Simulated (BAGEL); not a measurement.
# TiHOF3 (SMILES [OH][Ti]([F])([F])[F]): levels of theory compared

Wanted: a comparison of 4 runs (B3LYP/6-31G*, B3LYP/cc-pVDZ, PBE0/cc-pVDZ, RI-MP2/cc-pVDZ) of TiHOF3. 

The calculation is run with BAGEL 1.2.2.

### 1 The structure to begin with

TiHOF3: 6 atoms, total charge 0, spin state singlet. SMILES: `[OH][Ti]([F])([F])[F]`. Geometry: relaxed at PBE0-D4/def2-TZVP.

Bond lengths: O1–Ti2 1.762 Å, Ti2–F3 1.749 Å, Ti2–F4 1.750 Å, Ti2–F5 1.750 Å, O1–H6 0.957 Å. Angles: O1–Ti2–F3 109.1°, O1–Ti2–F4 109.8°, O1–Ti2–F5 109.8°, F3–Ti2–F4 110.1°, F3–Ti2–F5 110.1°, F4–Ti2–F5 107.8°, Ti2–O1–H6 142.9°.

### 2 The energy at B3LYP/6-31G(d) (density fitting with qzvpp-jkfit, spherical functions) (run 1)

input.json

```json
{ "bagel": [

{
  "title": "molecule",
  "basis": "6-31gs.json",
  "df_basis": "qzvpp-jkfit",
  "angstrom": "true",
  "geometry": [
    { "atom": "O", "xyz": [      -0.850000,       0.554100,       0.860000 ] },
    { "atom": "Ti", "xyz": [       0.347100,      -0.222700,      -0.172700 ] },
    { "atom": "F", "xyz": [       1.621000,      -0.884700,       0.826900 ] },
    { "atom": "F", "xyz": [      -0.409700,      -1.495500,      -1.105300 ] },
    { "atom": "F", "xyz": [       1.008200,       0.944500,      -1.296700 ] },
    { "atom": "H", "xyz": [      -1.674500,       1.040400,       0.841700 ] }
  ]
},

{
  "title": "ks",
  "xc_func": "b3lyp"
},

{
  "title": "print",
  "file": "orbitals.molden",
  "orbitals": "true"
}

]}
```

The basis set 6-31G* is read from a file made from the Basis Set Exchange's data (not shown).

Run with:

```
$ BAGEL_NUM_THREADS=1 BAGEL input.json > input.out
```

The log of the run:

```text
* using 1 threads per process

  ===============================================================
  ===============================================================

  *** Geometry ***

  { "atom" : "O", "xyz" : [     -1.606267,      1.047097,      1.625164 ] },
  { "atom" : "Ti", "xyz" : [      0.655924,     -0.420842,     -0.326356 ] },
  { "atom" : "F", "xyz" : [      3.063246,     -1.671841,      1.562615 ] },
  { "atom" : "F", "xyz" : [     -0.774221,     -2.826085,     -2.088714 ] },
  { "atom" : "F", "xyz" : [      1.905222,      1.784846,     -2.450408 ] },
  { "atom" : "H", "xyz" : [     -3.164346,      1.966071,      1.590582 ] },

  Number of auxiliary basis functions:      590

  Since a DF basis is specified, we compute 2- and 3-index integrals:
    o Being stored without compression. Storage requirement is 0.040 GB

  Number of basis functions:       92
  Number of electrons      :       58

    * METHOD: MOLECULE                             0.43

  *** Kohn-Sham DFT ***

    * Removing 9978 points whose weight is below 1.00e-10
    * Grid points: 79458

  === Nuclear Repulsion ===
   330.3233350478

       - DIIS with orbital gradients will be used.

  === KS iteration (b3lyp / 6-31gs.json) ===
      0      -1085.05581025          0.21719030           0.39
      1      -1165.07734656          0.15282814           0.36
      2      -1071.58315940          0.29487608           0.36
      3      -1188.59313747          0.14923443           0.37
      4      -1217.02700479          0.13466819           0.38
      5      -1224.63153707          0.02469755           0.38
      6      -1224.67870350          0.02607287           0.39
      7      -1224.97675754          0.00964094           0.39
      8      -1225.03223721          0.00173988           0.39
      9      -1225.03258038          0.00171098           0.39
     10      -1225.03412731          0.00020111           0.39
     11      -1225.03415120          0.00004005           0.38
     12      -1225.03415226          0.00000615           0.38
     13      -1225.03415227          0.00000585           0.37
     14      -1225.03415229          0.00000161           0.37
     15      -1225.03415229          0.00000131           0.38
     16      -1225.03415229          0.00000032           0.38
     17      -1225.03415229          0.00000018           0.37
     18      -1225.03415229          0.00000012           0.36
     19      -1225.03415229          0.00000002           0.36
     20      -1225.03415229          0.00000002           0.37
     21      -1225.03415229          0.00000000           0.37
    * SCF iteration converged.

    * Permanent dipole moment:
           (    0.813437,    -0.493274,    -0.178991) a.u.

    * METHOD: KS                                   8.70

    * METHOD: PRINT                                0.02

  ===============================================================
```

It took 9.3 s on 1 thread of Arm Neoverse V1, shared host; peak memory 0.39 GiB.

### 3 The energy at B3LYP/cc-pVDZ (density fitting with qzvpp-jkfit) (run 2)

calc.json

```json
{ "bagel" : [

{
  "title" : "molecule",
  "basis" : "cc-pvdz.json",
  "df_basis" : "qzvpp-jkfit",
  "angstrom" : true,
  "geometry" : [
    { "atom" : "O", "xyz" : [   -0.850000,    0.554100,    0.860000 ] },
    { "atom" : "Ti", "xyz" : [    0.347100,   -0.222700,   -0.172700 ] },
    { "atom" : "F", "xyz" : [    1.621000,   -0.884700,    0.826900 ] },
    { "atom" : "F", "xyz" : [   -0.409700,   -1.495500,   -1.105300 ] },
    { "atom" : "F", "xyz" : [    1.008200,    0.944500,   -1.296700 ] },
    { "atom" : "H", "xyz" : [   -1.674500,    1.040400,    0.841700 ] }
  ]
},
{ "title" : "ks", "xc_func" : "b3lyp" },
{ "title" : "print", "file" : "orbitals.molden", "orbitals" : true }

]}
```

The basis set cc-pVDZ is read from a file made from the Basis Set Exchange's data (not shown).

Run with:

```
$ BAGEL_NUM_THREADS=1 BAGEL calc.json > calc.out
```

The log of the run:

```text
* using 1 threads per process

  ===============================================================
  ===============================================================

  *** Geometry ***

  { "atom" : "O", "xyz" : [     -1.606267,      1.047097,      1.625164 ] },
  { "atom" : "Ti", "xyz" : [      0.655924,     -0.420842,     -0.326356 ] },
  { "atom" : "F", "xyz" : [      3.063246,     -1.671841,      1.562615 ] },
  { "atom" : "F", "xyz" : [     -0.774221,     -2.826085,     -2.088714 ] },
  { "atom" : "F", "xyz" : [      1.905222,      1.784846,     -2.450408 ] },
  { "atom" : "H", "xyz" : [     -3.164346,      1.966071,      1.590582 ] },

  Number of auxiliary basis functions:      590

  Since a DF basis is specified, we compute 2- and 3-index integrals:
    o Being stored without compression. Storage requirement is 0.051 GB

  Number of basis functions:      104
  Number of electrons      :       58

    * METHOD: MOLECULE                             0.50

  *** Kohn-Sham DFT ***

    * Removing 9978 points whose weight is below 1.00e-10
    * Grid points: 79458

  === Nuclear Repulsion ===
   330.3233350478

       - DIIS with orbital gradients will be used.

  === KS iteration (b3lyp / cc-pvdz.json) ===
      0      -1165.44673859          0.13462118           0.43
      1      -1088.71575930          0.18396579           0.40
      2      -1174.23192801          0.11590350           0.40
      3      -1216.01319691          0.09961732           0.40
      4      -1223.97893156          0.03335527           0.40
      5      -1224.19941036          0.02927772           0.40
      6      -1224.68725794          0.02070584           0.40
      7      -1224.50314762          0.03245512           0.40
      8      -1225.11202496          0.00801068           0.40
      9      -1225.14720448          0.00391616           0.40
     10      -1225.15936064          0.00136652           0.40
     11      -1225.16093928          0.00037081           0.40
     12      -1225.16098038          0.00029535           0.41
     13      -1225.16106732          0.00004706           0.40
     14      -1225.16106928          0.00001921           0.40
     15      -1225.16106953          0.00001095           0.40
     16      -1225.16106960          0.00000690           0.40
     17      -1225.16106963          0.00000402           0.41
     18      -1225.16106964          0.00000053           0.41
     19      -1225.16106964          0.00000054           0.43
     20      -1225.16106964          0.00000019           0.43
     21      -1225.16106964          0.00000010           0.42
     22      -1225.16106964          0.00000006           0.42
     23      -1225.16106964          0.00000008           0.42
     24      -1225.16106964          0.00000001           0.42
     25      -1225.16106964          0.00000000           0.41
    * SCF iteration converged.

    * Permanent dipole moment:
           (    0.846520,    -0.516213,    -0.229945) a.u.

    * METHOD: KS                                  11.16

    * METHOD: PRINT                                0.03

  ===============================================================
```

Wall time 12 s (1 thread of Arm Neoverse V1, shared host); peak memory 0.43 GiB.

Run 3 isn't shown in full; the table further down has it.

### 4 The energy at RI-MP2/cc-pVDZ (density fitting with qzvpp-jkfit) (run 4)

calc.json

```json
{ "bagel": [

{
  "title": "molecule",
  "basis": "cc-pvdz.json",
  "df_basis": "qzvpp-jkfit",
  "angstrom": true,
  "geometry": [
    { "atom": "O", "xyz": [      -0.850000,       0.554100,       0.860000 ] },
    { "atom": "Ti", "xyz": [       0.347100,      -0.222700,      -0.172700 ] },
    { "atom": "F", "xyz": [       1.621000,      -0.884700,       0.826900 ] },
    { "atom": "F", "xyz": [      -0.409700,      -1.495500,      -1.105300 ] },
    { "atom": "F", "xyz": [       1.008200,       0.944500,      -1.296700 ] },
    { "atom": "H", "xyz": [      -1.674500,       1.040400,       0.841700 ] }
  ]
},

{
  "title": "hf"
},

{
  "title": "mp2",
  "ncore": 9
}

]}
```

The basis set cc-pVDZ is read from a file made from the Basis Set Exchange's data (not shown).

Run with:

```
$ BAGEL_NUM_THREADS=1 BAGEL calc.json > calc.out
```

The log of the run:

```text
* using 1 threads per process

  ===============================================================
  ===============================================================

  *** Geometry ***

  { "atom" : "O", "xyz" : [     -1.606267,      1.047097,      1.625164 ] },
  { "atom" : "Ti", "xyz" : [      0.655924,     -0.420842,     -0.326356 ] },
  { "atom" : "F", "xyz" : [      3.063246,     -1.671841,      1.562615 ] },
  { "atom" : "F", "xyz" : [     -0.774221,     -2.826085,     -2.088714 ] },
  { "atom" : "F", "xyz" : [      1.905222,      1.784846,     -2.450408 ] },
  { "atom" : "H", "xyz" : [     -3.164346,      1.966071,      1.590582 ] },

  Number of auxiliary basis functions:      590

  Since a DF basis is specified, we compute 2- and 3-index integrals:
    o Being stored without compression. Storage requirement is 0.051 GB

  Number of basis functions:      104
  Number of electrons      :       58

    * METHOD: MOLECULE                             0.50

  *** RHF ***

  === Nuclear Repulsion ===
   330.3233350478

      * DIIS with orbital gradients will be used.

  === RHF iteration (cc-pvdz.json) ===
      0      -1221.81088917          0.02301366           0.14
      1      -1221.52116751          0.03693687           0.13
      2      -1222.44351891          0.00285044           0.13
      3      -1222.45285765          0.00052964           0.14
      4      -1222.45322029          0.00015061           0.13
      5      -1222.45326968          0.00006973           0.14
      6      -1222.45328006          0.00003331           0.14
      7      -1222.45328269          0.00000921           0.14
      8      -1222.45328299          0.00000299           0.14
      9      -1222.45328301          0.00000142           0.14
     10      -1222.45328301          0.00000051           0.13
     11      -1222.45328301          0.00000021           0.14
     12      -1222.45328301          0.00000006           0.13
     13      -1222.45328301          0.00000003           0.13
     14      -1222.45328301          0.00000001           0.13
     15      -1222.45328301          0.00000000           0.14
    * SCF iteration converged.

    * Permanent dipole moment:
           (    0.901745,    -0.550165,    -0.248896) a.u.

    * METHOD: HF                                   2.52

  *** RHF ***

  === Nuclear Repulsion ===
   330.3233350478

      * DIIS with orbital gradients will be used.

  === RHF iteration (cc-pvdz.json) ===
      0      -1222.45328301          0.00000000           0.13
    * SCF iteration converged.

    * Permanent dipole moment:
           (    0.901745,    -0.550165,    -0.248896) a.u.

  === DF-MP2 calculation ===

    * freezing 9 orbitals
    * 3-index integral transformation done
    * assembly done

      MP2 correlation energy:   -1.1031632275      0.12

      MP2 total energy:       -1223.5564462402

    * METHOD: MP2                                  0.42

  ===============================================================
```

It took 3.6 s on 1 thread of Arm Neoverse V1, shared host; peak memory 0.18 GiB.

### 5 Overview of the runs

| run | level | frozen core orbitals | energy (Eh) | dipole moment (D) | HOMO energy (eV) | LUMO energy (eV) | wall time |
| --- | --- | --- | --- | --- | --- | --- | --- |
| 1 | B3LYP/6-31G* (density fitting with qzvpp-jkfit, spherical functions) | – | -1225.034152 | 2.46 | -9.78 | -2.45 | 9.3 s |
| 2 | B3LYP/cc-pVDZ (density fitting with qzvpp-jkfit) | – | -1225.161070 | 2.59 | -10.21 | -3.00 | 12 s |
| 3 | PBE0/cc-pVDZ (density fitting with qzvpp-jkfit) | – | -1224.574501 | 2.60 | -10.54 | -2.75 | 11 s |
| 4 | RI-MP2/cc-pVDZ (density fitting with qzvpp-jkfit) | 9 | -1223.556446 | – | – | – | 3.6 s |

### 6 Summary of results

| quantity | value |
| --- | --- |
| run 4: total energy | -1223.55645 Eh |
| run 4: correlation energy (9 core orbitals frozen) | -1103.2 mEh |

What this shows: Among the runs that give it from their own density at one geometry, the dipole moment runs from 2.46 D (B3LYP/6-31G*) to 2.60 D (PBE0/cc-pVDZ). The two ends differ in method and basis. Among the like runs compared (one geometry, species and surroundings), the HOMO–LUMO gap runs from 7.21 eV (B3LYP/cc-pVDZ) to 7.79 eV (PBE0/cc-pVDZ). Totals of different functionals can't be ranked against each other. All runs together took 36 s, the longest 12 s.
